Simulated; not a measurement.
# SrMn2As2 (P-3m1): equation of state, part 4 of 4

Aim: the bulk modulus of SrMn2As2 (P-3m1) from energies at several volumes around the relaxed one, with shape and atoms relaxed at each.

DFT PBE, scalar-relativistic, plane waves, PAW. Earlier steps stand in the parts before.

## (5) Volume × 1.040

input.yaml

```yaml
crystal:
  lattice:
    - [4.2851498821, 0.0, 0.0]
    - [-2.142574941, 3.7110486569, 0.0]
    - [0.0, 0.0, 7.3629176486]
  atoms:
    - { symbol: Sr, position: [0.0, 0.0, -4.224e-07] }
    - { symbol: Mn, position: [0.3333333333, 0.6666666667, 0.6110957572], spin: 3.97 }
    - { symbol: Mn, position: [0.6666666667, 0.3333333333, 0.3889045208], spin: -3.97 }
    - { symbol: As, position: [0.3333333333, 0.6666666667, 0.2761556382] }
    - { symbol: As, position: [0.6666666667, 0.3333333333, 0.7238445062] }
basis:
  ecutwfc: 420
  ecutrho_ratio: 4
kpoints:
  mp_grid: { grid: [12, 12, 6] }
hamiltonian:
  xc: pbe
scf:
  occupations: { method: gaussian, width: 0.05 }
output:
  forces: true
  stress: true
  eigenvalues: true
  populations: true
magnetization:
  spin_polarized: true
relax:
  f_tol: 0.01
  max_steps: 40
  cell: { stress_tol: 0.1, fix: [volume] }
```

On the command line:

```sh
dft run input.yaml --threads 2 --pin off --max-ram 5120MiB --backend cpu --events-out ev --progress --plain --runs-dir out
```

Log:

```text
Warning: RAYON_NUM_THREADS=2 ignored (pool sized by the plan → 2); use --threads N
Engine: dft, x86_64-unknown-linux-gnu
Pseudopotentials: kind: paw
Pseudopotential: Sr, paw, valence charge 10, recommended cutoff 420 eV (normal), Sr.paw
Pseudopotential: Mn, paw, valence charge 15, recommended cutoff 420 eV (normal), Mn.paw
Pseudopotential: As, paw, valence charge 15, recommended cutoff 420 eV (normal), As.paw
Functional definition: PBE
  parameter kappa = 0.804
  parameter beta = 0.06672455060314922
  exchange = pbe_x(kappa = kappa, mu = beta*pi^2/3)
  correlation = pbe_c(beta = beta)
Crystal: 5 atoms, lattice volume = 117.088 Å³
Basis set: ecut = 420 eV, 2311 PW (Γ), exchange–correlation on 60×60×100 points (8 copies of the dense FFT grid, shifted against one another)
Bands: 47, of which v1, the nominal top of the filled ones, is band 35 counted from 1 (34 counted from 0)
Symmetry: 6 space group operations
Space group: P3m1 (ITA 156), of the structure as read, at distance tolerance 4.9e-5 Å
Magnetic group: BNS 164.87 (UNI 1317), of the structure as read, at distance tolerance 4.9e-5 Å
k-points: 100 of 864 (time reversal used)
Non-local potential: Sr, projectors of the file, l = 0: 3, l = 1: 2, l = 2: 2
Non-local potential: Mn, projectors of the file, l = 0: 3, l = 1: 2, l = 2: 3, l = 3: 1
Non-local potential: As, projectors of the file, l = 0: 2, l = 1: 2, l = 2: 3, l = 3: 1
PAW form: soft (Blöchl's): semilocal exchange-correlation on the pseudo side does not see the compensation charge
PAW one-centre angular grid: Sr, 110 points (default); XC on 64 Gauss nodes
PAW one-centre angular grid: Mn, 590 points (default); XC on 64 Gauss nodes
PAW one-centre angular grid: As, 590 points (default); XC on 64 Gauss nodes
Initial density: superposition of atomic densities (chi_scale 0.1, normalization cell, long waves kept (reshape's long-wave potential 0.10 eV rms))
Starting moments: Σ|m| = 7.94 μB on 2 of 5 sites
Starting magnetic order: antiferromagnet; an inversion exchanges its spin sublattices: spin-degenerate at every k-point
Initial wavefunctions: pseudopotential atomic-orbital guess
Functional: x = pbe(κ = 0.804, μ = 0.2195149727645171), c = pbe(β = 0.06672455060314922)
SCF iter   1: F=—  HF=-21056.783195 eV  |F-HF|=—  |Δ(HF+E_count)|=         —  Δρ=2.61e-2 (↑2.61e-2 ↓2.61e-2)  dr2=3.64e0  dr2_m=2.06e-1  M=-0.000 μB ∫|m|=8.360 μB  β_m=0.30  ethr=3.10e-3  ⟨swp⟩=7.2  Hψ=42098  notcnv=0  defer=37
Mixer restart at iter 1: flushing history
preconditioner: auto → Kerker (q_TF=auto, 2.504 Å⁻¹)  [metal: Δε(μ)=0.023 eV  Ē_g=6.387 eV  σ=0.050 eV  W_gap=0.25  n_scr=34 (ndim 8)  ℏωp=17.5 eV  f_vac=0.000  D(μ)=1.56/eV (n_scr^D=2)]
spin=Collinear: Kerker preconditioning applied to the charge; magnetization (m = ρ↑ − ρ↓) channel mixes plain (no charge-response kernel on spin).
SCF iter   2: F=—  HF=-21056.960755 eV  |F-HF|=—  |Δ(HF+E_count)|=   1.78e-1  Δρ=1.69e-2 (↑1.69e-2 ↓1.69e-2)  dr2=2.18e0  dr2_m=7.13e-2  M=0.000 μB ∫|m|=8.368 μB  β_m=0.56  ethr=3.10e-3  ⟨swp⟩=2.0  Hψ=12149  notcnv=0  defer=1232
SCF iter   3: F=—  HF=-21057.006298 eV  |F-HF|=—  |Δ(HF+E_count)|=   4.55e-2  Δρ=6.73e-3 (↑6.73e-3 ↓6.73e-3)  dr2=3.37e-1  dr2_m=2.90e-3  M=0.000 μB ∫|m|=8.423 μB  β_m=0.58  ethr=3.10e-3  ⟨swp⟩=2.4  Hψ=12494  notcnv=0  defer=1232
SCF iter   4: F=—  HF=-21056.997575 eV  |F-HF|=—  |Δ(HF+E_count)|=   8.72e-3  Δρ=3.80e-3 (↑3.80e-3 ↓3.80e-3)  dr2=5.43e-2  dr2_m=6.22e-3  M=0.000 μB ∫|m|=8.431 μB  β_m=0.79  ethr=4.81e-4  ⟨swp⟩=3.0  Hψ=15096  notcnv=0  defer=1206
SCF iter   5: F=—  HF=-21056.998269 eV  |F-HF|=—  |Δ(HF+E_count)|=         —  Δρ=9.78e-4 (↑9.78e-4 ↓9.77e-4)  dr2=1.06e-2  dr2_m=7.70e-5  M=-0.000 μB ∫|m|=8.428 μB  β_m=0.79  ethr=7.76e-5  ⟨swp⟩=2.4  Hψ=16827  notcnv=0  defer=1192
Mixer restart at iter 5: flushing history
SCF iter   6: F=—  HF=-21056.996502 eV  |F-HF|=—  |Δ(HF+E_count)|=   1.77e-3  Δρ=7.52e-4 (↑7.52e-4 ↓7.50e-4)  dr2=5.18e-3  dr2_m=1.68e-4  M=-0.000 μB ∫|m|=8.418 μB  β_m=0.70  ethr=1.52e-5  ⟨swp⟩=2.0  Hψ=15808  notcnv=0  defer=1192
SCF iter   7: F=—  HF=-21056.995469 eV  |F-HF|=—  |Δ(HF+E_count)|=   1.03e-3  Δρ=4.41e-4 (↑4.41e-4 ↓4.41e-4)  dr2=3.20e-3  dr2_m=1.69e-6  M=-0.000 μB ∫|m|=8.422 μB  β_m=0.85  ethr=7.41e-6  ⟨swp⟩=2.0  Hψ=15486  notcnv=0  defer=1192
SCF iter   8: F=—  HF=-21056.995897 eV  |F-HF|=—  |Δ(HF+E_count)|=   4.28e-4  Δρ=3.41e-4 (↑3.41e-4 ↓3.33e-4)  dr2=6.04e-4  dr2_m=3.52e-5  M=-0.000 μB ∫|m|=8.418 μB  β_m=0.70  ethr=4.57e-6  ⟨swp⟩=2.0  Hψ=12426  notcnv=0  defer=1192
SCF iter   9: F=—  HF=-21056.995919 eV  |F-HF|=—  |Δ(HF+E_count)|=   2.19e-5  Δρ=6.51e-5 (↑6.51e-5 ↓6.42e-5)  dr2=4.20e-5  dr2_m=9.05e-8  M=0.000 μB ∫|m|=8.419 μB  β_m=0.73  ethr=8.62e-7  ⟨swp⟩=2.0  Hψ=11685  notcnv=0  defer=1192
SCF iter  10: F=—  HF=-21056.995942 eV  |F-HF|=—  |Δ(HF+E_count)|=   2.22e-5  Δρ=3.05e-5 (↑3.05e-5 ↓3.02e-5)  dr2=8.42e-6  dr2_m=9.97e-8  M=0.000 μB ∫|m|=8.418 μB  β_m=0.87  ethr=6.00e-8  ⟨swp⟩=2.0  Hψ=11792  notcnv=0  defer=1192
SCF iter  11: F=—  HF=-21056.995944 eV  |F-HF|=—  |Δ(HF+E_count)|=   1.89e-6  Δρ=1.09e-5 (↑1.09e-5 ↓1.02e-5)  dr2=1.79e-6  dr2_m=1.74e-8  M=0.000 μB ∫|m|=8.419 μB  β_m=0.93  ethr=1.20e-8  ⟨swp⟩=2.0  Hψ=12478  notcnv=0  defer=1192
SCF iter  12: F=—  HF=-21056.995944 eV  |F-HF|=—  |Δ(HF+E_count)|=   1.55e-7  Δρ=7.57e-6 (↑7.55e-6 ↓7.57e-6)  dr2=2.01e-7  dr2_m=1.18e-8  M=-0.000 μB ∫|m|=8.418 μB  β_m=0.97  ethr=2.56e-9  ⟨swp⟩=2.0  Hψ=11600  notcnv=0  defer=1192
SCF iter  13: F=—  HF=-21056.995944 eV  |F-HF|=—  |Δ(HF+E_count)|=   5.69e-8  Δρ=6.25e-6 (↑3.15e-6 ↓6.25e-6)  dr2=7.18e-8  dr2_m=6.90e-9  M=0.000 μB ∫|m|=8.418 μB  β_m=0.88  ethr=2.87e-10  ⟨swp⟩=2.0  Hψ=16310  notcnv=0  defer=1192
SCF iter  14: F=—  HF=-21056.995944 eV  |F-HF|=—  |Δ(HF+E_count)|=   3.13e-9  Δρ=5.44e-6 (↑5.44e-6 ↓4.03e-6)  dr2=1.11e-7  dr2_m=9.52e-10  M=0.000 μB ∫|m|=8.418 μB  β_m=0.77  ethr=1.03e-10  ⟨swp⟩=2.0  Hψ=16315  notcnv=0  defer=1192
SCF iter  15: F=-21056.995944 eV  HF=-21056.995944 eV  |F-HF|=9.26e-9  |Δ(HF+E_count)|=   6.30e-9  Δρ=1.54e-6 (↑1.54e-6 ↓1.34e-6)  dr2=1.11e-8  dr2_m=5.39e-11  M=0.000 μB ∫|m|=8.418 μB  ethr=1.03e-10  ⟨swp⟩=9.6  Hψ=41880  notcnv=0
SCF 1 converged in 15 iterations: F = -21056.995944 eV  dr2 = 1.11e-8
relax step   1: F+E_penalty+E_count = -21056.99594375 eV  Δ(F+E_penalty+E_count) = +0.000e0 eV  max|allowed force component| = 4.871e-2 eV/Å  Δτ_max = 0.0000 Å  P = -1.891 GPa  Ω = 117.088 Å³  fix = [volume]  reactions: volume -1.891 GPa  (15 SCF iters, dr2 threshold 1.00e-7 eV, accepted)
[... 14 lines left out ...]
relax step   2: F+E_penalty+E_count = -21056.99624718 eV  Δ(F+E_penalty+E_count) = -3.034e-4 eV  max|allowed force component| = 1.139e-2 eV/Å  Δτ_max = 0.0040 Å  P = -1.862 GPa  Ω = 117.088 Å³  energy of the carried Pulay correction = +2.241e-16 eV  fix = [volume]  reactions: volume -1.862 GPa  (7 SCF iters, dr2 threshold 1.48e-7 eV, accepted)
[... 11 lines left out ...]
relax step   3: F+E_penalty+E_count = -21056.99626937 eV  Δ(F+E_penalty+E_count) = -2.219e-5 eV  max|allowed force component| = 6.767e-4 eV/Å  Δτ_max = 0.0009 Å  P = -1.854 GPa  Ω = 117.088 Å³  energy of the carried Pulay correction = +9.622e-16 eV  fix = [volume]  reactions: volume -1.854 GPa  (7 SCF iters, dr2 threshold 8.10e-9 eV, accepted)
[... 14 lines left out ...]
relax step   4: F+E_penalty+E_count = -21056.99627092 eV  Δ(F+E_penalty+E_count) = -1.543e-6 eV  max|allowed force component| = 6.830e-4 eV/Å  Δτ_max = 0.0000 Å  P = -1.854 GPa  Ω = 117.088 Å³  fix = [volume]  reactions: volume -1.854 GPa  stress off target by 1.57e-3 GPa on what of the cell is left free  SCF on the basis re-selected at this cell (its energy is not comparable with the rows above)  (8 SCF iters)
basis re-selected at this cell: Δ(F+E_penalty+E_count) = -1.543e-6 eV, ΔP = +0.000 GPa vs the last step (what re-selecting the basis moved, of the pressure what is left beyond the Pulay correction that the steps carried, after the strain that the cell walked since its last selection, with what the two solves' SCF thresholds leave and, on support functions, any second-order correction that the steps lacked; it is no measure of the basis error at this ecutwfc). This SCF's stress stands 1.57e-3 GPa from its target on what of the cell is left free (relax.cell.stress_tol is 1.00e-1 GPa) and its largest allowed force component is 6.83e-4 eV/Å (relax.f_tol is 1.00e-2 eV/Å): within both
SCF converged after 8 iterations
Magnetization: -0.0000 μB (35.0000 up, 35.0000 down)
Absolute magnetization: 8.4086 μB (∫|ρ↑−ρ↓|, with the PAW one-centre terms)
Spin contamination: 4.1953 ħ² per cell (⟨S²⟩ above its minimum at these occupations)
Per-site moments (μB) at R_I (Å): [(3.437447979440407e-8, 1.3220437929122566), (3.652526278146629, 1.0142478165885365), (-3.6525259199348654, 1.0142474711192135), (0.005108150137659632, 1.0142478165885365), (-0.005108103991852209, 1.0142474711192135)]
Free energy (F): -21056.996271 eV
Harris-Foulkes:  -21056.996271 eV  (|F-HF|=8.73e-11)
Internal energy: -21056.995753 eV  (E = F + TS)
E sigma→0 (E₀):  -21056.996012 eV
Entropy (-TS):   -0.000518 eV (-0.104 meV/atom)
Fermi energy:    9.885655 eV
--- Per-component energies (eV) ---
  E_band       = -1189.697939
  E_kinetic    = 1053.248950
  E_local      = -10187.100009  (includes V_loc(G=0)·N_el)
  E_nonlocal   = -641.769146
  E_hartree    = 4691.049425
  E_xc         = -555.589247
  E_vxc        = -606.873340  (∫ρ·V_xc dr)
  E_paw        = -8975.181438  (= ΣΔE_a)
  E_vpaw       = -189.303663  (= ΣTr[D̂ρ^β])
  E_aug_tail   = -0.000005  (compensation charges beyond the density's cutoff)
  E_ewald      = -6441.654281
  E_smearing   = -0.000518  (= −TS)
  E_closure    = 0.000000  (closes the sum)
  Σ components = -21056.996271   (vs F -21056.996271, Δ=0.00e0)
--- Forces (eV/Å), atoms counted from 1 ---
  atom   1  Sr     0.00000000    -0.00000000     0.00000495
  atom   2  Mn    -0.00000000     0.00000000    -0.00068303
  atom   3  Mn     0.00000000    -0.00000000     0.00067425
  atom   4  As     0.00000000     0.00000000     0.00001732
  atom   5  As     0.00000000    -0.00000000    -0.00001361
  max |Σ_I F_I| component: 1.14e-7 eV/Å
--- Stress (GPa, compression-positive) ---
       -1.854592      -0.000000      -0.000000
       -0.000000      -1.854592      -0.000000
       -0.000000      -0.000000      -1.852238
  P = ⅓ Tr σ = -1.8538 GPa (-18.538 kbar)
--- Band table (eV; the first three rows and the last of 200) ---
  k-point 0 ↑: bands = ["-71.5858", "-67.5215", "-40.3957", "-40.3957", "-40.2098", "-36.3927", "-36.3226", "-36.3226", "-25.7716", "-25.2723", "-25.2723", "-25.2668", "-25.2647", "-25.2647", "-25.2551", "-25.2551", "-25.2551", "-25.2533", "-25.2533", "-7.8601", "-7.7511", "-7.7511", "-1.7091", "-0.7520", "5.2330", "6.0894", "6.0894", "6.4020", "6.7528", "6.7528", "8.0353", "8.0353", "9.0942", "9.9153", "9.9153", "10.8030", "10.8030", "10.9660", "11.6418", "12.3323", "12.3422", "12.3422", "13.0517", "13.1615", "13.1615", "13.8936", "13.8936"]
[... 3 lines left out ...]
--- Relaxed structure (3 steps of the walk, 3 accepted, 1 SCFs on fresh bases) ---
  F+E_penalty+E_count = -21056.99627092 eV   max|allowed force component| = 6.830e-4 eV/Å   (the final SCF, on the basis selected at the relaxed cell)
  cell:  # Å, volume = 117.0881 Å³
    - [4.286969360667035, -2.8879711720300663e-11, -6.730565974735539e-20]
    - [-2.1434846803085064, 3.712624371597625, 3.3652829873279947e-20]
    - [-1.1564730374451033e-19, -1.0048432290656084e-32, 7.356669025430709]
  atoms:
    - { symbol: Sr, position: [1.817274640738722e-23, 2.9359366616530285e-34, -1.3660958114429134e-7] }
    - { symbol: Mn, position: [0.3333333333333333, 0.6666666666666666, 0.6109942684158753] }
    - { symbol: Mn, position: [0.6666666666666666, 0.3333333333333333, 0.38900585681015126] }
    - { symbol: As, position: [0.3333333333333333, 0.6666666666666666, 0.2767692846399843] }
    - { symbol: As, position: [0.6666666666666666, 0.3333333333333333, 0.7232307267435701] }
--- Löwdin populations: 5 sites ---
  site symbol       q [e]    m [muB]
     0     Sr      8.4413    -0.0000
     1     Mn     14.2169     4.0229
     2     Mn     14.2169    -4.0229
     3     As     16.2418    -0.0224
     4     As     16.2418     0.0224
  spilling = 0.009162 (of n_electrons = 70.000000)
```

Run time: 2.3 min. Hardware: 2 threads of Intel Xeon 6975P-C (Granite Rapids), shared host; peak memory 1.1 GiB.

Relaxation path:

```
step  energy from step 1 (meV/atom)  largest force component (eV/Å)  pressure (GPa)  volume (Å³/atom)
   1                            0.0                           0.049           -1.89            23.418
   2                           -0.1                           0.011           -1.86            23.418
   3                           -0.1                           0.001           -1.85            23.418
   4                           -0.1                           0.001           -1.85            23.418
```

Step 1 is the start. Step 4 repeats the geometry before it on a plane-wave basis chosen anew for the final cell, which leaves the energy as it was.

In short: volume 23.418 Å³/atom, pressure -1.85 GPa, a metal on this mesh, moments in the atoms' spheres Mn 3.65, -3.65 μB.

## (6) The fit

Energies have the smearing extrapolated to zero and count from the lowest point.

```
volume (Å³/atom)  energy (meV/atom)  pressure (GPa)  gap (eV)  moment of atom 2 (μB)
          21.616               5.93            2.16     metal                   3.45
          22.067               1.43            1.02     metal                   3.51
          22.517               0.00           -0.02     metal                   3.56
          22.967               1.39           -0.99     metal                   3.61
          23.418               5.37           -1.85     metal                   3.65
```

volume (Å³/atom), energy (meV/atom) and a bar:
```
    21.62        5.9 ##############################
    22.07        1.4 #######
    22.52        0.0 
    22.97        1.4 #######
    23.42        5.4 ###########################
```

## (7) What came out

The summary covers parts 1 to 4.

```
          quantity           value
                V0  22.513 Å³/atom
                B0          50 GPa
               B0′             3.3
scatter of the fit  0.000 meV/atom
```

What this shows: The fitted minimum lies at 22.51 Å³/atom, and the bulk modulus is 50 GPa. One per cent of compression takes about 0.50 GPa. The moment on atom 2 grows from 3.45 to 3.65 μB on expansion. These are values at 0 K without zero-point motion.
